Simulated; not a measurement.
# RbTlSe: a trial structure relaxed, part 4 of 4

Aim: relax RbTlSe from this start, LaSF type (P4/nmm, No. 129), and see where it ends.

DFT PBE, scalar-relativistic, plane waves, PAW.

## (5) Changing settings: ecutrho_ratio 9, occupations.method methfessel_paxton, occupations.width 0.025

Input file input.yaml:

```yaml
crystal:
  lattice:
    - [5.5839592795, 0.0, 0.0]
    - [0.0, 5.5839592795, 0.0]
    - [0.0, 0.0, 7.592999614]
  atoms:
    - { symbol: Rb, position: [0.5, 0.0, 0.2756079491] }
    - { symbol: Rb, position: [0.0, 0.5, 0.7243920509] }
    - { symbol: Tl, position: [0.5, 0.0, 0.8048829235] }
    - { symbol: Tl, position: [0.0, 0.5, 0.1951170765] }
    - { symbol: Se, position: [0.0, 0.0, 0.0] }
    - { symbol: Se, position: [0.5, 0.5, 0.0] }
basis:
  ecutwfc: 420
  ecutrho_ratio: 9
kpoints:
  mp_grid: { grid: [6, 6, 6] }
hamiltonian:
  xc: pbe
scf:
  occupations: { method: methfessel_paxton, width: 0.025 }
output:
  forces: true
  eigenvalues: true
  stress: true
```

Command:

```sh
dft run input.yaml --threads 1 --pin off --max-ram 2560MiB --backend cpu --events-out ev --progress --plain --runs-dir out
```

The log of the run (excerpt; [...] marks lines left out):

```text
Warning: RAYON_NUM_THREADS=1 ignored (pool sized by the plan → 1); use --threads N
[...]
Pseudopotentials: kind: paw
Pseudopotential: Rb, paw, valence charge 9, recommended cutoff 420 eV (normal), Rb.paw
Pseudopotential: Tl, paw, valence charge 13, recommended cutoff 420 eV (normal), Tl.paw
Pseudopotential: Se, paw, valence charge 16, recommended cutoff 420 eV (normal), Se.paw
Functional definition: PBE
[...]
Crystal: 6 atoms, lattice volume = 236.754 Å³
[...]
  atom   3  Tl     0.00000000     0.00000000    -0.00034500
  atom   4  Tl     0.00000000     0.00000000     0.00034500
  atom   5  Se     0.00000000     0.00000000     0.00000000
  atom   6  Se     0.00000000     0.00000000     0.00000000
[...]
--- Stress (GPa, compression-positive) ---
       -0.002082       0.000000       0.000000
        0.000000      -0.002082       0.000000
        0.000000       0.000000       0.001877
  P = ⅓ Tr σ = -0.0008 GPa (-0.008 kbar)
--- Band table (eV; the first three rows and the last of 40) ---
[...]
```

Run time: 24 s. Hardware: 1 thread of Intel Xeon Platinum 8375C at 2.90GHz (Ice Lake), shared host; peak memory 0.87 GiB.

| run | ending | energy change | pressure (GPa) | gap (eV) | force (eV/Å) | cycles | time |
| --- | --- | --- | --- | --- | --- | --- | --- |
| step 4 | converged | 0 | 0.0 | 0.22 | 0.00 | - | 3.2 min |
| variant | converged | 0.0 meV/atom (σ→0) | 0.0 | 0.22 | 0.00 | 8 | 24 s |

Changing the numerical grids and smearing leaves the energy as it was (0.0 meV/atom).

## (6) Ranking

The summary covers parts 1 to 4.

Formation energies count from the elements, computed with the same settings in runs not shown here.

Rows marked E are candidates relaxed earlier by the same steps.

| candidate | start | space group at the end | atoms | volume (Å³/atom) | energy above the lowest (meV/atom) | gap on the mesh (eV) | formation energy (eV/atom) |
| --- | --- | --- | --- | --- | --- | --- | --- |
| E1 | ZrSiTe type (P4/nmm, No. 129) | P4/nmm | 6 | 37.18 | 0.0 | 0.98 | -0.701 |
| A | LaSF type (P4/nmm, No. 129) | P4/nmm | 6 | 39.46 | 71.2 | 0.22 | -0.630 |

In words: The lowest is E1, in P4/nmm; A follows 71 meV/atom higher. The ranking holds among these candidates alone. With -0.70 eV/atom the lowest lies under the elements, which doesn't yet make it stable against other compounds of them. Spin-orbit coupling is left out, which matters for the bands of Tl.

The gaps are Kohn-Sham values of a semilocal functional, not quasiparticle or optical gaps. Such gaps usually fall short of the measured ones; spin-orbit coupling, left out here, narrows gaps with Tl, so the two errors partly cancel.
